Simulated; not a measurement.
# YBe: one candidate structure

Where does YBe go from the start given, caesium chloride type (Pm-3m, No. 221)?

Method: DFT PBE, scalar-relativistic, plane waves, PAW.

**1. The starting structure**

It takes space group Pm-3m (No. 221, cubic). Conventional cell: a = 3.278 Å, b = 3.278 Å, c = 3.278 Å, α = 90.00°, β = 90.00°, γ = 90.00°. Y (site symmetry m-3m) is surrounded by 8 Be at 2.84 Å. Be (site symmetry m-3m) has 8 Y at 2.84 Å as nearest neighbours.

Coordinates:

```
Y Be
1.0
     3.27782    0.00000    0.00000
     0.00000    3.27782    0.00000
     0.00000    0.00000    3.27782
Y Be
1 1
Direct
  0.00000 0.00000 0.00000
  0.50000 0.50000 0.50000
```

This is candidate A: caesium chloride type (Pm-3m, No. 221).

**2. Quick check of gap, pressure and forces (candidate A)**

Input file input.yaml:

```yaml
crystal:
  lattice:
    - [3.2778242459, 0.0, 0.0]
    - [0.0, 3.2778242459, 0.0]
    - [0.0, 0.0, 3.2778242459]
  atoms:
    - { symbol: "Y", position: [0.0, 0.0, 0.0] }
    - { symbol: Be, position: [0.5, 0.5, 0.5] }
basis:
  ecutwfc: 420
kpoints:
  mp_grid: { grid: [6, 6, 6] }
hamiltonian:
  xc: pbe
scf:
  occupations: { method: gaussian, width: 0.1 }
  lower_state_search: "off"
output:
  forces: true
  stress: true
  eigenvalues: true
```

On the command line:

```
dft run input.yaml --threads 1 --pin off --max-ram 2560MiB --backend cpu --events-out ev --progress --plain --runs-dir out
```

Standard output, shortened:

```text
[...]
SCF converged after 6 iterations
Free energy (F): -3941.125834 eV
[...]
E sigma→0 (E₀):  -3941.117851 eV
Entropy (-TS):   -0.015966 eV (-7.983 meV/atom)
Fermi energy:    10.458254 eV
[...]
--- Forces (eV/Å), atoms counted from 1 ---
  atom   1  Y     -0.00000000     0.00000000    -0.00000000
  atom   2  Be     0.00000000    -0.00000000     0.00000000
[...]
--- Stress (GPa, compression-positive) ---
        9.212450      -0.000000      -0.000000
        0.000000       9.212450      -0.000000
        0.000000       0.000000       9.212450
  P = ⅓ Tr σ = 9.2125 GPa (92.125 kbar)
--- Band table (eV; the first three rows and the last of 20) ---
  k-point 0: bands = ["-31.4034", "-11.1444", "-11.1444", "-11.1444", "4.0053", "10.1705", "10.1705", "14.9552", "14.9552", "14.9552", "16.1171"]
[...]
```

Wall time 0.61 s (1 thread of Arm Neoverse V2, shared host); peak memory 0.26 GiB.

Read-out: pressure 9.2 GPa, largest force 0.00 eV/Å, gap on this mesh none (metal). Stress or forces are large, so a loose relaxation on a coarse mesh comes first.

**3. Coarse relaxation (candidate A)**

input.yaml, as its differences from that of step 2:

```diff
@@ -21 +21,6 @@
   eigenvalues: true
+relax:
+  adjacent_minimum: "off"
+  f_tol: 0.04
+  max_steps: 70
+  cell: { stress_tol: 0.4 }
```

On the command line:

```
dft run input.yaml --threads 1 --pin off --max-ram 2560MiB --backend cpu --events-out ev --progress --plain --runs-dir out
```

Standard output:

```text
Warning: RAYON_NUM_THREADS=1 ignored (pool sized by the plan → 1); use --threads N
Engine: dft, aarch64-unknown-linux-gnu
Pseudopotentials: kind: paw
Pseudopotential: Y, paw, valence charge 11, recommended cutoff 420 eV (normal), Y.paw
Pseudopotential: Be, paw, valence charge 2, recommended cutoff 420 eV (normal), Be.paw
Functional definition: PBE
  parameter kappa = 0.804
  parameter beta = 0.06672455060314922
  exchange = pbe_x(kappa = kappa, mu = beta*pi^2/3)
  correlation = pbe_c(beta = beta)
Crystal: 2 atoms, lattice volume = 35.217 Å³
Basis set: ecut = 420 eV, 739 PW (Γ), exchange–correlation on 48×48×48 points (8 copies of the dense FFT grid, shifted against one another)
Bands: 11, of which v1, the nominal top of the filled ones, is band 7 counted from 1 (6 counted from 0)
Symmetry: 48 space group operations
Space group: Pm-3m (ITA 221), of the structure as read, at distance tolerance 3.3e-5 Å
k-points: 20 of 216
Non-local potential: Y, projectors of the file, l = 0: 3, l = 1: 2, l = 2: 2, l = 3: 1
Non-local potential: Be, projectors of the file, l = 0: 2, l = 1: 2, l = 2: 1
PAW form: soft (Blöchl's): semilocal exchange-correlation on the pseudo side does not see the compensation charge
PAW one-centre angular grid: Y, 590 points (default); XC on 64 Gauss nodes
PAW one-centre angular grid: Be, 110 points (default); XC on 64 Gauss nodes
Initial density: superposition of atomic densities (neutral atoms: chi_scale 0, normalization atom), corrected by the library's trained network
Initial wavefunctions: pseudopotential atomic-orbital guess
Functional: x = pbe(κ = 0.804, μ = 0.2195149727645171), c = pbe(β = 0.06672455060314922)
SCF iter   1: F=—  HF=-3941.128274 eV  |F-HF|=—  |Δ(HF+E_count)|=         —  Δρ=3.79e-3  dr2=7.87e-3  ethr=1.77e-3  ⟨swp⟩=5.3  Hψ=1320  notcnv=0
preconditioner: auto → none  [metal: Δε(μ)=0.043 eV  Ē_g=5.586 eV  σ=0.100 eV  W_gap=0.24  n_scr=6 (ndim 8)  ℏωp=14.0 eV  f_vac=0.000  D(μ)=2.92/eV (n_scr^D=32)  sad-step TF]
SCF iter   2: F=—  HF=-3941.126431 eV  |F-HF|=—  |Δ(HF+E_count)|=   1.84e-3  Δρ=2.05e-3  dr2=2.20e-3  ethr=6.05e-5  ⟨swp⟩=1.0  Hψ=380  notcnv=0
SCF iter   3: F=—  HF=-3941.125902 eV  |F-HF|=—  |Δ(HF+E_count)|=   5.29e-4  Δρ=2.24e-4  dr2=2.72e-5  ethr=1.69e-5  ⟨swp⟩=2.0  Hψ=268  notcnv=0
SCF iter   4: F=—  HF=-3941.125835 eV  |F-HF|=—  |Δ(HF+E_count)|=   6.77e-5  Δρ=4.67e-5  dr2=1.28e-6  ethr=2.10e-7  ⟨swp⟩=2.0  Hψ=274  notcnv=0
iter 5 did not close the SCF: its close was put off for the readings that it lacked (scf_convergence_deferred on its scf_iter line)
SCF iter   5: F=-3941.125834 eV  HF=-3941.125834 eV  |F-HF|=3.29e-8  |Δ(HF+E_count)|=   3.54e-7  Δρ=8.75e-6  dr2=4.55e-8  ethr=9.86e-9  ⟨swp⟩=2.0  Hψ=261  notcnv=0
SCF iter   6: F=-3941.125834 eV  HF=-3941.125834 eV  |F-HF|=4.03e-10  |Δ(HF+E_count)|=   1.38e-8  Δρ=1.04e-6  dr2=6.10e-10  ethr=3.50e-10  ⟨swp⟩=2.4  Hψ=724  notcnv=0
SCF 1 converged in 6 iterations: F = -3941.125834 eV  dr2 = 6.10e-10
relax step   1: F+E_penalty+E_count = -3941.12583414 eV  Δ(F+E_penalty+E_count) = +0.000e0 eV  max|allowed force component| = 1.906e-30 eV/Å  Δτ_max = 0.0000 Å  P = +9.212 GPa  Ω = 35.217 Å³  (6 SCF iters, dr2 threshold 1.00e-7 eV, accepted)
Crystal: 2 atoms, lattice volume = 40.623 Å³
Basis set: ecut = 420 eV, 751 PW (Γ), exchange–correlation on 48×48×48 points (8 copies of the dense FFT grid, shifted against one another)
Initial density: handed on by an earlier stage of this run
Initial wavefunctions: those handed on with the density
iter 1 solved again at ethr=4.35e-5 eV; its pass at ethr=3.10e-3 eV (dr2=5.65e-3 eV) is discarded
SCF iter   1: F=—  HF=-3941.254872 eV  |F-HF|=—  |Δ(HF+E_count)|=         —  Δρ=3.56e-3  dr2=5.75e-3  ethr=4.35e-5  ⟨swp⟩=1.0  Hψ=1572  notcnv=0
preconditioner: auto → none  [metal: Δε(μ)=0.034 eV  Ē_g=5.049 eV  σ=0.100 eV  W_gap=0.19  n_scr=6 (ndim 8)  ℏωp=13.0 eV  f_vac=0.000  D(μ)=2.35/eV (n_scr^D=26)]
SCF iter   2: F=—  HF=-3941.253774 eV  |F-HF|=—  |Δ(HF+E_count)|=   1.10e-3  Δρ=1.33e-3  dr2=5.26e-4  ethr=4.35e-5  ⟨swp⟩=2.0  Hψ=273  notcnv=0
SCF iter   3: F=—  HF=-3941.253787 eV  |F-HF|=—  |Δ(HF+E_count)|=   1.34e-5  Δρ=7.03e-4  dr2=1.07e-4  ethr=4.05e-6  ⟨swp⟩=2.5  Hψ=328  notcnv=0
SCF iter   4: F=—  HF=-3941.253819 eV  |F-HF|=—  |Δ(HF+E_count)|=   3.18e-5  Δρ=6.21e-5  dr2=4.85e-7  ethr=8.19e-7  ⟨swp⟩=2.4  Hψ=288  notcnv=0
SCF iter   5: F=-3941.253820 eV  HF=-3941.253820 eV  |F-HF|=3.66e-9  |Δ(HF+E_count)|=   5.68e-7  Δρ=9.21e-6  dr2=8.35e-9  ethr=1.54e-9  ⟨swp⟩=5.0  Hψ=1031  notcnv=0
SCF 2 converged in 5 iterations: F = -3941.253820 eV  dr2 = 8.35e-9
relax step   2: F+E_penalty+E_count = -3941.25381979 eV  Δ(F+E_penalty+E_count) = -1.280e-1 eV  max|allowed force component| = 7.396e-32 eV/Å  Δτ_max = 0.0000 Å  P = -0.862 GPa  Ω = 40.623 Å³  energy of the carried Pulay correction = -4.121e-4 eV  (5 SCF iters, dr2 threshold 2.00e-7 eV, accepted)
Crystal: 2 atoms, lattice volume = 40.097 Å³
iter 1 solved again at ethr=6.15e-7 eV; its pass at ethr=3.10e-3 eV (dr2=8.00e-5 eV) is discarded
SCF iter   1: F=—  HF=-3941.255424 eV  |F-HF|=—  |Δ(HF+E_count)|=         —  Δρ=3.15e-4  dr2=6.30e-5  ethr=6.15e-7  ⟨swp⟩=2.1  Hψ=1535  notcnv=0
preconditioner: auto → none  [metal: Δε(μ)=0.041 eV  Ē_g=5.118 eV  σ=0.100 eV  W_gap=0.22  n_scr=6 (ndim 8)  ℏωp=13.1 eV  f_vac=0.000  D(μ)=2.40/eV (n_scr^D=26)]
SCF iter   2: F=—  HF=-3941.255392 eV  |F-HF|=—  |Δ(HF+E_count)|=   3.19e-5  Δρ=1.08e-4  dr2=4.29e-6  ethr=4.84e-7  ⟨swp⟩=2.0  Hψ=273  notcnv=0
SCF iter   3: F=—  HF=-3941.255391 eV  |F-HF|=—  |Δ(HF+E_count)|=   6.80e-7  Δρ=5.75e-5  dr2=7.54e-7  ethr=3.30e-8  ⟨swp⟩=2.5  Hψ=342  notcnv=0
SCF iter   4: F=-3941.255392 eV  HF=-3941.255392 eV  |F-HF|=5.54e-10  |Δ(HF+E_count)|=   1.24e-7  Δρ=2.34e-5  dr2=1.54e-7  ethr=1.54e-9  ⟨swp⟩=4.7  Hψ=942  notcnv=0
SCF 3 converged in 4 iterations: F = -3941.255392 eV  dr2 = 1.54e-7
relax step   3: F+E_penalty+E_count = -3941.25539160 eV  Δ(F+E_penalty+E_count) = -1.572e-3 eV  max|allowed force component| = 1.685e-31 eV/Å  Δτ_max = 0.0000 Å  P = -0.066 GPa  Ω = 40.097 Å³  energy of the carried Pulay correction = -3.746e-4 eV  (4 SCF iters, dr2 threshold 2.00e-7 eV, accepted)
Initial wavefunctions: pseudopotential atomic-orbital guess (no wavefunctions were taken with the density)
iter 1 solved again at ethr=1.22e-7 eV; its pass at ethr=3.10e-3 eV (dr2=1.58e-5 eV) is discarded
SCF iter   1: F=—  HF=-3941.255894 eV  |F-HF|=—  |Δ(HF+E_count)|=         —  Δρ=6.25e-5  dr2=3.54e-7  ethr=1.22e-7  ⟨swp⟩=3.3  Hψ=1983  notcnv=0
preconditioner: auto → none  [metal: Δε(μ)=0.039 eV  Ē_g=5.116 eV  σ=0.100 eV  W_gap=0.21  n_scr=6 (ndim 8)  ℏωp=13.1 eV  f_vac=0.000  D(μ)=2.40/eV (n_scr^D=26)]
SCF iter   2: F=—  HF=-3941.255881 eV  |F-HF|=—  |Δ(HF+E_count)|=   1.36e-5  Δρ=3.07e-5  dr2=6.35e-8  ethr=2.72e-9  ⟨swp⟩=2.0  Hψ=269  notcnv=0
SCF iter   3: F=—  HF=-3941.255881 eV  |F-HF|=—  |Δ(HF+E_count)|=   5.25e-7  Δρ=8.39e-6  dr2=9.99e-9  ethr=4.89e-10  ⟨swp⟩=2.9  Hψ=345  notcnv=0
SCF iter   4: F=-3941.255881 eV  HF=-3941.255881 eV  |F-HF|=1.25e-9  |Δ(HF+E_count)|=   3.56e-8  Δρ=1.49e-6  dr2=2.16e-10  ethr=9.85e-12  ⟨swp⟩=2.8  Hψ=807  notcnv=0
SCF 4 converged in 4 iterations: F = -3941.255881 eV  dr2 = 2.16e-10
relax step   4: F+E_penalty+E_count = -3941.25588109 eV  Δ(F+E_penalty+E_count) = -4.895e-4 eV  max|allowed force component| = 5.752e-32 eV/Å  Δτ_max = 0.0000 Å  P = -0.058 GPa  Ω = 40.097 Å³  stress off target by 5.76e-2 GPa  SCF on the basis re-selected at this cell (its energy is not comparable with the rows above)  (4 SCF iters)
basis re-selected at this cell: Δ(F+E_penalty+E_count) = -4.895e-4 eV, ΔP = +0.008 GPa vs the last step (what re-selecting the basis moved, of the pressure what is left beyond the Pulay correction that the steps carried, after the strain that the cell walked since its last selection, with what the two solves' SCF thresholds leave and, on support functions, any second-order correction that the steps lacked; it is no measure of the basis error at this ecutwfc). This SCF's stress stands 5.76e-2 GPa from its target on what of the cell is left free (relax.cell.stress_tol is 4.00e-1 GPa) and its largest allowed force component is 5.75e-32 eV/Å (relax.f_tol is 4.00e-2 eV/Å): within both
SCF converged after 4 iterations
Free energy (F): -3941.255881 eV
Harris-Foulkes:  -3941.255881 eV  (|F-HF|=1.25e-9)
Internal energy: -3941.243876 eV  (E = F + TS)
E sigma→0 (E₀):  -3941.249879 eV
Entropy (-TS):   -0.012005 eV (-6.003 meV/atom)
Fermi energy:    8.982640 eV
--- Per-component energies (eV) ---
  E_band       = -111.787958
  E_kinetic    = 322.987202
  E_local      = -627.148564  (includes V_loc(G=0)·N_el)
  E_nonlocal   = 54.691715
  E_hartree    = 205.418014
  E_xc         = -192.012385
  E_vxc        = -218.464810  (∫ρ·V_xc dr)
  E_paw        = -2884.907915  (= ΣΔE_a)
  E_vpaw       = -54.689505  (= ΣTr[D̂ρ^β])
  E_aug_tail   = 0.000003  (compensation charges beyond the density's cutoff)
  E_ewald      = -820.271947
  E_smearing   = -0.012005  (= −TS)
  E_closure    = 0.000000  (closes the sum)
  Σ components = -3941.255881   (vs F -3941.255881, Δ=0.00e0)
--- Forces (eV/Å), atoms counted from 1 ---
  atom   1  Y      0.00000000    -0.00000000     0.00000000
  atom   2  Be     0.00000000     0.00000000     0.00000000
  max |Σ_I F_I| component: 1.81e-31 eV/Å
--- Stress (GPa, compression-positive) ---
       -0.057617      -0.000000       0.000000
       -0.000000      -0.057617       0.000000
        0.000000       0.000000      -0.057617
  P = ⅓ Tr σ = -0.0576 GPa (-0.576 kbar)
--- Band table (eV; the first three rows and the last of 20) ---
  k-point 0: bands = ["-33.2931", "-13.0946", "-13.0946", "-13.0946", "2.8067", "8.8377", "8.8377", "13.0580", "13.0580", "13.0580", "13.9422"]
  k-point 1: bands = ["-33.2832", "-13.2232", "-13.0827", "-13.0827", "3.2254", "8.6924", "9.0204", "11.9033", "11.9033", "12.8689", "14.0203"]
  k-point 2: bands = ["-33.2631", "-13.4708", "-13.0588", "-13.0588", "4.3340", "7.5856", "9.4442", "10.8407", "10.8407", "13.9027", "14.1845"]
  k-point 19: bands = ["-33.1763", "-13.4450", "-13.4450", "-13.4450", "6.9180", "6.9180", "6.9180", "10.1902", "14.9593", "14.9593", "14.9593"]
--- Relaxed structure (3 steps of the walk, 3 accepted, 1 SCFs on fresh bases) ---
  F+E_penalty+E_count = -3941.25588109 eV   max|allowed force component| = 5.752e-32 eV/Å   (the final SCF, on the basis selected at the relaxed cell)
  cell:  # Å, volume = 40.0968 Å³
    - [3.4227086949821497, 3.8518598887744713e-34, 1.9259299443872356e-34]
    - [1.0271626370065257e-33, 3.4227086949821497, 2.5679065925163143e-34]
    - [2.5679065925163143e-34, 2.5679065925163143e-34, 3.4227086949821497]
  atoms:
    - { symbol: Y, position: [-1.5668360472519937e-34, -1.09678523307638e-33, -3.4790749109436155e-50] }
    - { symbol: Be, position: [0.5, 0.5, 0.5] }
```

Run time: 2.5 s. Hardware: 1 thread of Arm Neoverse V2, shared host; peak memory 0.28 GiB.

Step by step:

```csv
step,energy from step 1 (eV/cell),largest force component (eV/Å),pressure (GPa),volume (Å³)
1,0.0000,0.0000,9.21,35.22
2,-0.1280,0.0000,-0.86,40.62
3,-0.1296,0.0000,-0.07,40.10
4,-0.1300,0.0000,-0.06,40.10
```

Step 1 is the start. Step 4 repeats the geometry before it on a plane-wave basis chosen anew for that cell, so its energy need not be comparable with the rows above.

|  | before | after | change |
| --- | --- | --- | --- |
| a (Å) | 3.278 | 3.423 | +4.4 % |
| b (Å) | 3.278 | 3.423 | +4.4 % |
| c (Å) | 3.278 | 3.423 | +4.4 % |
| volume (Å³/atom) | 17.61 | 20.05 | +13.9 % |
| shortest distance (Å) | 2.839 | 2.964 | +4.4 % |
| space group (0.01 Å) | Pm-3m | Pm-3m | same |

Forces and stress were held to the start's 48 operations: a distortion of lower symmetry was not tested.

**4. The relaxation (candidate A)**

Input file input.yaml:

```yaml
crystal:
  lattice:
    - [3.422708695, 0.0, 0.0]
    - [0.0, 3.422708695, 0.0]
    - [0.0, 0.0, 3.422708695]
  atoms:
    - { symbol: "Y", position: [0.0, 0.0, 0.0] }
    - { symbol: Be, position: [0.5, 0.5, 0.5] }
basis:
  ecutwfc: 420
kpoints:
  mp_grid: { grid: [16, 16, 16] }
hamiltonian:
  xc: pbe
scf:
  occupations: { method: gaussian, width: 0.1 }
output:
  forces: true
  stress: true
  eigenvalues: true
relax:
  adjacent_minimum: "off"
  f_tol: 0.01
  max_steps: 80
  cell: { stress_tol: 0.05 }
```

On the command line:

```
dft run input.yaml --threads 1 --pin off --max-ram 2560MiB --backend cpu --events-out ev --progress --plain --runs-dir out
```

Standard output, shortened:

```text
Warning: RAYON_NUM_THREADS=1 ignored (pool sized by the plan → 1); use --threads N
[...]
Pseudopotentials: kind: paw
Pseudopotential: Y, paw, valence charge 11, recommended cutoff 420 eV (normal), Y.paw
Pseudopotential: Be, paw, valence charge 2, recommended cutoff 420 eV (normal), Be.paw
Functional definition: PBE
[...]
Crystal: 2 atoms, lattice volume = 40.097 Å³
[...]
  F+E_penalty+E_count = -3941.25501202 eV   max|allowed force component| = 1.972e-31 eV/Å   (the final SCF, on the basis selected at the relaxed cell)
  cell:  # Å, volume = 39.9533 Å³
    - [3.4186206355355186, 9.62964972193618e-35, -6.419766481290786e-35]
    - [0.0, 3.4186206355355186, 0.0]
    - [6.419766481290786e-35, 0.0, 3.4186206355355186]
  atoms:
    - { symbol: Y, position: [-2.0657187654013563e-48, -4.997706690487153e-50, -3.331804460324768e-50] }
    - { symbol: Be, position: [0.49999999999999994, 0.49999999999999994, 0.49999999999999994] }
```

Run time: 15 s. Hardware: 1 thread of Arm Neoverse V2, shared host; peak memory 0.36 GiB.

The steps of the relaxation:

```
step  energy from step 1 (eV/cell)  largest force component (eV/Å)  pressure (GPa)  volume (Å³)
   1                        0.0000                          0.0000           -0.22        40.10
   2                        0.0000                          0.0000            0.27        39.78
   3                       -0.0001                          0.0000            0.00        39.95
   4                       -0.0001                          0.0000            0.00        39.95
```

Step 1 is the start. Step 4 repeats the geometry before it on a plane-wave basis chosen anew for that cell, so its energy need not be comparable with the rows above. Step 2 was tried and not accepted.

|  | before | after | change |
| --- | --- | --- | --- |
| a (Å) | 3.423 | 3.419 | -0.1 % |
| b (Å) | 3.423 | 3.419 | -0.1 % |
| c (Å) | 3.423 | 3.419 | -0.1 % |
| volume (Å³/atom) | 20.05 | 19.98 | -0.4 % |
| shortest distance (Å) | 2.964 | 2.961 | -0.1 % |
| space group (0.01 Å) | Pm-3m | Pm-3m | same |

The run keeps the 48 symmetry operations of the start, so it could not have lowered the symmetry.

**5. Reference for the rattle test (candidate A)**

Input file input.yaml:

```yaml
crystal:
  lattice:
    - [0.0, -3.4186206355, 0.0]
    - [-6.8372412711, 0.0, 0.0]
    - [0.0, 0.0, -6.8372412711]
  atoms:
    - { symbol: "Y", position: [1.0, 0.5, 0.5] }
    - { symbol: "Y", position: [0.0, 0.5, 1.0] }
    - { symbol: "Y", position: [1.0, 0.0, 0.5] }
    - { symbol: "Y", position: [0.0, 0.0, 0.0] }
    - { symbol: Be, position: [0.5, 0.75, 0.75] }
    - { symbol: Be, position: [0.5, 0.75, 0.25] }
    - { symbol: Be, position: [0.5, 0.25, 0.75] }
    - { symbol: Be, position: [0.5, 0.25, 0.25] }
basis:
  ecutwfc: 420
kpoints:
  mp_grid: { grid: [8, 4, 4] }
hamiltonian:
  xc: pbe
scf:
  occupations: { method: gaussian, width: 0.1 }
output:
  forces: true
  stress: true
  eigenvalues: true
```

On the command line:

```
dft run input.yaml --threads 1 --pin off --max-ram 2560MiB --backend cpu --events-out ev --progress --plain --runs-dir out
```

Standard output, shortened:

```text
Warning: RAYON_NUM_THREADS=1 ignored (pool sized by the plan → 1); use --threads N
[...]
Pseudopotentials: kind: paw
Pseudopotential: Y, paw, valence charge 11, recommended cutoff 420 eV (normal), Y.paw
Pseudopotential: Be, paw, valence charge 2, recommended cutoff 420 eV (normal), Be.paw
Functional definition: PBE
[...]
Crystal: 8 atoms, lattice volume = 159.813 Å³
[...]
  atom   5  Be    -0.00000000     0.00000000    -0.00000000
  atom   6  Be     0.00000000     0.00000000     0.00000000
  atom   7  Be     0.00000000     0.00000000     0.00000000
  atom   8  Be    -0.00000000     0.00000000    -0.00000000
[...]
--- Stress (GPa, compression-positive) ---
        0.007724       0.000000      -0.000000
        0.000000       0.007726       0.000000
        0.000000       0.000000       0.007724
  P = ⅓ Tr σ = 0.0077 GPa (0.077 kbar)
--- Band table (eV; the first three rows and the last of 30) ---
[...]
```

Wall time 7.6 s (1 thread of Arm Neoverse V2, shared host); peak memory 0.42 GiB.

The cell is 4 times the relaxed one, so that distortions of longer period can show.

(Part 1 of 3 ends here.)
